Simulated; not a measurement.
# Cl3HOZr: two geometries relaxed, part 2 of 2

Are the two ends of the reaction (1,2-elimination) separate minima, and which lies lower? Each is relaxed from a guess. Meant to form: H4–Cl2; to break: Zr1–Cl2, H4–O3. The start is a guess near the saddle point, from which both ends are pulled out.

RKS PBE0-D4/def2-SVP. The steps go on from the part before.

## (4) Pulling towards end B

Springs on the bonds that form and break draw the guess towards this end; the thresholds are loose.

Contents of input.yaml:

```yaml
crystal:
  periodic: [false, false, false]
  atoms:
    - { symbol: Zr, position_ang: [0.0221, 0.51, 0.374] }
    - { symbol: Cl, position_ang: [-1.7439, -0.8505, -1.716] }
    - { symbol: O, position_ang: [0.7654, -0.9905, -0.2513] }
    - { symbol: H, position_ang: [-0.1815, -1.2907, -1.0442] }
    - { symbol: Cl, position_ang: [1.3976, 2.2873, 0.0137] }
    - { symbol: Cl, position_ang: [-0.2597, 0.3344, 2.6237] }
basis:
  gaussian: { orbitals: def2-SVP }
hamiltonian:
  xc: pbe0
  dispersion: d4
relax:
  f_tol: 0.15
  max_steps: 25
  restrain:
    - { distance: [3, 1], at: 1.33, k: 30.0 }
    - { distance: [0, 1], at: 4.07, k: 30.0 }
    - { distance: [3, 2], at: 2.27, k: 30.0 }
```

The run is started by

```sh
> dft run input.yaml --threads 2 --pin off --max-ram 3072MiB --backend cpu --events-out ev --progress --plain --runs-dir out
```

The log of the run:

```text
Warning: RAYON_NUM_THREADS=2 ignored (pool sized by the plan → 2); use --threads N
The last accepted step is kept in <dir> (removed where the run ends without a failure and the disk answers)
Engine: dft, aarch64-unknown-linux-gnu
Functional definition: PBE0
  parameter a = 0.25
  parameter kappa = 0.804
  parameter beta = 0.06672455060314922
  exchange = (1 - a)*pbe_x(kappa = kappa, mu = beta*pi^2/3) + a*exact_x
  correlation = pbe_c(beta = beta)
1057 factors; integrals over basis functions are off by at most 2.9e-4 eV
mean field evaluation 1: about -40882.4540 eV, gradient 6.0e1 eV
mean field evaluation 2: about -40777.8743 eV, gradient 2.2e2 eV
mean field evaluation 4: about -40889.3409 eV, gradient 6.8e0 eV
mean field evaluation 8: about -40889.4668 eV, gradient 3.0e-1 eV
mean field evaluation 16: about -40889.4670 eV, gradient 5.3e-5 eV
mean field -40889.46695996 eV, -1502.6601949023 hartree, gradient 5.3e-5 eV, S^2 0.000000; 0 other end points of the search recorded, 0 dependent functions left out
the calculation of the forces begins
reference -40889.46701827 eV, -1502.6601970454 hartree; 36, 36 occupied and 68, 68 virtual orbitals, 1057 factors
relax step   1: F+E_penalty+E_count = -40889.63985488 eV  Δ(F+E_penalty+E_count) = +0.000e0 eV  max|allowed force component| = 1.936e0 eV/Å  E_restraint = 33.13143962 eV  max|allowed force component, restraints' pulls added| = 3.293e1 eV/Å  Δτ_max = 0.0000 Å  (26 SCF iters, accepted)
  distance H 3 - Cl 1 = 1.7568 Å
  distance Zr 0 - Cl 1 = 3.0558 Å
  distance H 3 - O 2 = 1.2710 Å
these checks for a lower state are left out or cut short: starts, cluster_reference, orbital_swaps, neighbouring_geometries, increment
1057 factors; integrals over basis functions are off by at most 3.4e-4 eV
mean field -40888.50626784 eV, -1502.6248901183 hartree, gradient 7.2e-6 eV, S^2 0.000000; 0 other end points of the search recorded, 0 dependent functions left out
the calculation of the forces begins
reference -40888.50632578 eV, -1502.6248922475 hartree; 36, 36 occupied and 68, 68 virtual orbitals, 1057 factors
relax step   2: F+E_penalty+E_count = -40888.68610029 eV  Δ(F+E_penalty+E_count) = +9.538e-1 eV  max|allowed force component| = 3.736e0 eV/Å  E_restraint = 15.99703855 eV  max|allowed force component, restraints' pulls added| = 2.467e1 eV/Å  Δτ_max = 0.1924 Å  (39 SCF iters, accepted)
  distance H 3 - Cl 1 = 1.6230 Å
  distance Zr 0 - Cl 1 = 3.3653 Å
  distance H 3 - O 2 = 1.5743 Å
these checks for a lower state are left out or cut short: starts, cluster_reference, orbital_swaps, neighbouring_geometries, increment
1057 factors; integrals over basis functions are off by at most 6.0e-4 eV
mean field -40888.39165897 eV, -1502.6206783200 hartree, gradient 8.6e-6 eV, S^2 0.000000; 0 other end points of the search recorded, 0 dependent functions left out
the calculation of the forces begins
reference -40888.39171630 eV, -1502.6206804265 hartree; 36, 36 occupied and 68, 68 virtual orbitals, 1057 factors
relax step   3: F+E_penalty+E_count = -40888.57079023 eV  Δ(F+E_penalty+E_count) = +1.153e-1 eV  max|allowed force component| = 4.530e0 eV/Å  E_restraint = 6.13977631 eV  max|allowed force component, restraints' pulls added| = 1.412e1 eV/Å  Δτ_max = 0.1950 Å  (33 SCF iters, accepted)
  distance H 3 - Cl 1 = 1.4690 Å
  distance Zr 0 - Cl 1 = 3.5739 Å
  distance H 3 - O 2 = 1.8907 Å
these checks for a lower state are left out or cut short: starts, cluster_reference, orbital_swaps, neighbouring_geometries, increment
1057 factors; integrals over basis functions are off by at most 9.8e-4 eV
mean field evaluation 32: about -40888.3872 eV, gradient 1.2e1 eV
mean field -40888.76507637 eV, -1502.6344011562 hartree, gradient 1.2e-5 eV, S^2 0.000000; 0 other end points of the search recorded, 0 dependent functions left out
the calculation of the forces begins
reference -40888.76513299 eV, -1502.6344032370 hartree; 36, 36 occupied and 68, 68 virtual orbitals, 1057 factors
relax step   4: F+E_penalty+E_count = -40888.93608593 eV  Δ(F+E_penalty+E_count) = -3.653e-1 eV  max|allowed force component| = 2.694e0 eV/Å  E_restraint = 0.96110342 eV  max|allowed force component, restraints' pulls added| = 3.837e0 eV/Å  Δτ_max = 0.1948 Å  (33 SCF iters, accepted)
  distance H 3 - Cl 1 = 1.3439 Å
  distance Zr 0 - Cl 1 = 3.8331 Å
  distance H 3 - O 2 = 2.1818 Å
these checks for a lower state are left out or cut short: starts, cluster_reference, orbital_swaps, neighbouring_geometries, increment
1057 factors; integrals over basis functions are off by at most 1.1e-3 eV
mean field -40889.04838116 eV, -1502.6448124152 hartree, gradient 8.7e-6 eV, S^2 0.000000; 0 other end points of the search recorded, 0 dependent functions left out
the calculation of the forces begins
reference -40889.04843710 eV, -1502.6448144708 hartree; 36, 36 occupied and 68, 68 virtual orbitals, 1057 factors
relax step   5: F+E_penalty+E_count = -40889.20981167 eV  Δ(F+E_penalty+E_count) = -2.737e-1 eV  max|allowed force component| = 8.263e-1 eV/Å  E_restraint = 0.01656414 eV  max|allowed force component, restraints' pulls added| = 4.787e-1 eV/Å  Δτ_max = 0.1938 Å  (37 SCF iters, accepted)
  distance H 3 - Cl 1 = 1.3114 Å
  distance Zr 0 - Cl 1 = 4.0435 Å
  distance H 3 - O 2 = 2.2775 Å
these checks for a lower state are left out or cut short: starts, cluster_reference, orbital_swaps, neighbouring_geometries, increment
1057 factors; integrals over basis functions are off by at most 1.1e-3 eV
mean field -40889.06529259 eV, -1502.6454338986 hartree, gradient 7.5e-6 eV, S^2 0.000000; 0 other end points of the search recorded, 0 dependent functions left out
the calculation of the forces begins
reference -40889.06534872 eV, -1502.6454359616 hartree; 36, 36 occupied and 68, 68 virtual orbitals, 1057 factors
relax step   6: F+E_penalty+E_count = -40889.22691376 eV  Δ(F+E_penalty+E_count) = -1.710e-2 eV  max|allowed force component| = 6.531e-1 eV/Å  E_restraint = 0.00621428 eV  max|allowed force component, restraints' pulls added| = 3.254e-1 eV/Å  Δτ_max = 0.1768 Å  (38 SCF iters, accepted)
  distance H 3 - Cl 1 = 1.3146 Å
  distance Zr 0 - Cl 1 = 4.0567 Å
  distance H 3 - O 2 = 2.2703 Å
these checks for a lower state are left out or cut short: starts, cluster_reference, orbital_swaps, neighbouring_geometries, increment
1057 factors; integrals over basis functions are off by at most 1.1e-3 eV
mean field -40889.07553624 eV, -1502.6458103459 hartree, gradient 1.8e-5 eV, S^2 0.000000; 0 other end points of the search recorded, 0 dependent functions left out
the calculation of the forces begins
reference -40889.07559215 eV, -1502.6458124006 hartree; 36, 36 occupied and 68, 68 virtual orbitals, 1057 factors
relax step   7: F+E_penalty+E_count = -40889.23720467 eV  Δ(F+E_penalty+E_count) = -1.029e-2 eV  max|allowed force component| = 5.973e-1 eV/Å  E_restraint = 0.00505909 eV  max|allowed force component, restraints' pulls added| = 6.171e-2 eV/Å  Δτ_max = 0.0636 Å  (32 SCF iters, accepted)
  distance H 3 - Cl 1 = 1.3136 Å
  distance Zr 0 - Cl 1 = 4.0623 Å
  distance H 3 - O 2 = 2.2672 Å
1057 factors; integrals over basis functions are off by at most 1.1e-3 eV
mean field evaluation 64: about -40879.4617 eV, gradient 6.9e1 eV
mean field -40889.07553624 eV, -1502.6458103459 hartree, gradient 1.8e-5 eV, S^2 0.000000; 1 other end points of the search recorded, 0 dependent functions left out
the calculation of the forces begins
reference -40889.07559215 eV, -1502.6458124006 hartree; 36, 36 occupied and 68, 68 virtual orbitals, 1057 factors
Total energy: -40889.23726058 eV, -1502.6517536060 hartree
Atom 0 at     0.317754     0.706422     0.708989 Å, force    -0.158781    -0.058500    -0.140423 eV/Å
Atom 1 at    -1.871492    -1.273603    -2.081865 Å, force     0.597267     0.000461     0.356401 eV/Å
Atom 2 at     0.782454    -0.760546    -0.086432 Å, force    -0.037211    -0.091856    -0.092561 eV/Å
Atom 3 at    -0.689840    -1.585575    -1.600384 Å, force    -0.405861     0.150791    -0.126388 eV/Å
Atom 4 at     1.662929     2.544983     0.066238 Å, force     0.011146     0.010775    -0.013241 eV/Å
Atom 5 at    -0.201804     0.368320     2.993354 Å, force    -0.006560    -0.011672     0.016212 eV/Å
Dipole moment:    -0.413647     0.270676    -0.070473 e Å
```

Wall time 27 s (2 threads of Arm Neoverse V2, shared host); peak memory 0.25 GiB.

Relaxation path:

| step | energy from step 1 (eV) | largest force component (eV/Å) |
| --- | --- | --- |
| 1 | 0.0000 | 1.9361 |
| 2 | 0.9538 | 3.7362 |
| 3 | 1.0691 | 4.5295 |
| 4 | 0.7038 | 2.6944 |
| 5 | 0.4300 | 0.8263 |
| 6 | 0.4129 | 0.6531 |
| 7 | 0.4027 | 0.5973 |

Step 1 is the start. Energies and forces in the table leave out the springs, which the log lists apart; the run stops on the force with the springs' pull added.

After: Bond lengths: Zr1–O3 1.732 Å, Cl2–H4 1.314 Å, Zr1–Cl5 2.367 Å, Zr1–Cl6 2.367 Å. Angles: O3–Zr1–Cl5 112.4°, O3–Zr1–Cl6 112.4°, Cl5–Zr1–Cl6 119.9°.

Pairs that crossed the distance rule for bonds on the way: came closer Cl2–H4; moved apart Zr1–Cl2, Zr1–H4.

## (5) Relaxing end B

It starts where the restrained run ended.

Contents of input.yaml:

```yaml
crystal:
  periodic: [false, false, false]
  atoms:
    - { symbol: Zr, position_ang: [0.317754, 0.706422, 0.708989] }
    - { symbol: Cl, position_ang: [-1.871492, -1.273603, -2.081865] }
    - { symbol: O, position_ang: [0.782454, -0.760546, -0.086432] }
    - { symbol: H, position_ang: [-0.68984, -1.585575, -1.600384] }
    - { symbol: Cl, position_ang: [1.662929, 2.544983, 0.066238] }
    - { symbol: Cl, position_ang: [-0.201804, 0.36832, 2.993354] }
basis:
  gaussian: { orbitals: def2-SVP }
hamiltonian:
  xc: pbe0
  dispersion: d4
relax:
  f_tol: 0.03
  max_steps: 50
```

The run is started by

```sh
> dft run input.yaml --threads 2 --pin off --max-ram 3072MiB --backend cpu --events-out ev --progress --plain --runs-dir out
```

The log of the run, cut to the lines that bear on the results:

```text
Warning: RAYON_NUM_THREADS=2 ignored (pool sized by the plan → 2); use --threads N
[...]
[... 1 set-up line as earlier in the session ...]
[...]
1056 factors; integrals over basis functions are off by at most 2.8e-4 eV
[...]
mean field -40889.07553239 eV, -1502.6458102045 hartree, gradient 4.0e-5 eV, S^2 0.000000; 0 other end points of the search recorded, 0 dependent functions left out
[...]
reference -40889.07558829 eV, -1502.6458122586 hartree; 36, 36 occupied and 68, 68 virtual orbitals, 1056 factors
relax step   1: F+E_penalty+E_count = -40889.23720081 eV  Δ(F+E_penalty+E_count) = +0.000e0 eV  max|allowed force component| = 5.973e-1 eV/Å  Δτ_max = 0.0000 Å  (28 SCF iters, accepted)
[...]
relax step   5: F+E_penalty+E_count = -40889.79028776 eV  Δ(F+E_penalty+E_count) = -1.883e-1 eV  max|allowed force component| = 8.481e-1 eV/Å  Δτ_max = 0.1970 Å  (39 SCF iters, accepted)
[...]
1053 factors; integrals over basis functions are off by at most 6.5e-4 eV
mean field -40892.15448625 eV, -1502.7589596720 hartree, gradient 1.4e-5 eV, S^2 0.000000; 1 other end points of the search recorded, 0 dependent functions left out
[...]
reference -40892.15454984 eV, -1502.7589620089 hartree; 36, 36 occupied and 68, 68 virtual orbitals, 1053 factors
Total energy: -40892.33601420 eV, -1502.7656307010 hartree
Atom 0 at    -0.186569     0.334234     0.130082 Å, force    -0.000063    -0.000488    -0.000423 eV/Å
Atom 1 at    -2.227925     0.541417    -0.997942 Å, force    -0.003460     0.001072    -0.001060 eV/Å
Atom 2 at     0.686073    -1.216743    -0.470063 Å, force    -0.014433     0.025306     0.009904 eV/Å
Atom 3 at     1.125723    -2.009424    -0.779739 Å, force     0.015821    -0.024727    -0.008705 eV/Å
Atom 4 at     1.164728     2.193676    -0.317106 Å, force     0.002253     0.000532    -0.001381 eV/Å
Atom 5 at    -0.562029     0.156841     2.434667 Å, force    -0.000118    -0.001695     0.001665 eV/Å
Dipole moment:     0.297861    -0.532779    -0.206940 e Å
```

Wall time 66 s (2 threads of Arm Neoverse V2, shared host); peak memory 0.24 GiB.

Relaxation path:

| step | energy from step 1 (eV) | largest force component (eV/Å) |
| --- | --- | --- |
| 1 | 0.0000 | 0.5973 |
| 2 | -0.0885 | 0.3379 |
| 3 | -0.1845 | 0.3018 |
| 4 | -0.3648 | 0.5019 |
| 5 | -0.5531 | 0.8481 |
| 6 | -0.6787 | 0.9373 |
| 7 | -0.7724 | 1.6346 |
| 8 | -1.1149 | 1.9997 |
| 9 | -1.6769 | 1.9750 |
| 10 | -2.2768 | 1.2023 |
| 11 | -2.5568 | 0.9829 |
| 12 | -2.5744 | 2.2244 |
| 13 | -2.8407 | 1.0079 |
| 14 | -2.9507 | 0.5799 |
| 15 | -3.0287 | 0.3473 |
| 16 | -3.0611 | 0.8230 |
| 17 | -3.0970 | 0.2073 |
| 18 | -3.0987 | 0.0253 |

Step 1 is the start.

After: Bond lengths: Zr1–Cl2 2.341 Å, Zr1–O3 1.878 Å, O3–H4 0.958 Å, Zr1–Cl5 2.342 Å, Zr1–Cl6 2.342 Å. Angles: Cl2–Zr1–O3 108.9°, Cl2–Zr1–Cl5 109.9°, Cl2–Zr1–Cl6 109.9°, O3–Zr1–Cl5 109.1°, O3–Zr1–Cl6 109.1°, Cl5–Zr1–Cl6 109.9°, Zr1–O3–H4 179.6°.

Pairs that crossed the distance rule for bonds on the way: came closer Zr1–Cl2, O3–H4; moved apart Cl2–H4.

## (6) Results

The summary covers parts 1 to 2.

| quantity | value |
| --- | --- |
| end A | 8 moves, 0.943 eV lower |
| end B | 17 moves, 3.099 eV lower |
| largest difference between the ends | 0.00 Å |
| end B relative to end A | -0.000 eV |

**Reading.** The two relaxations end at one structure, within 0.00 Å: no second minimum was found from this start, which doesn't rule one out.
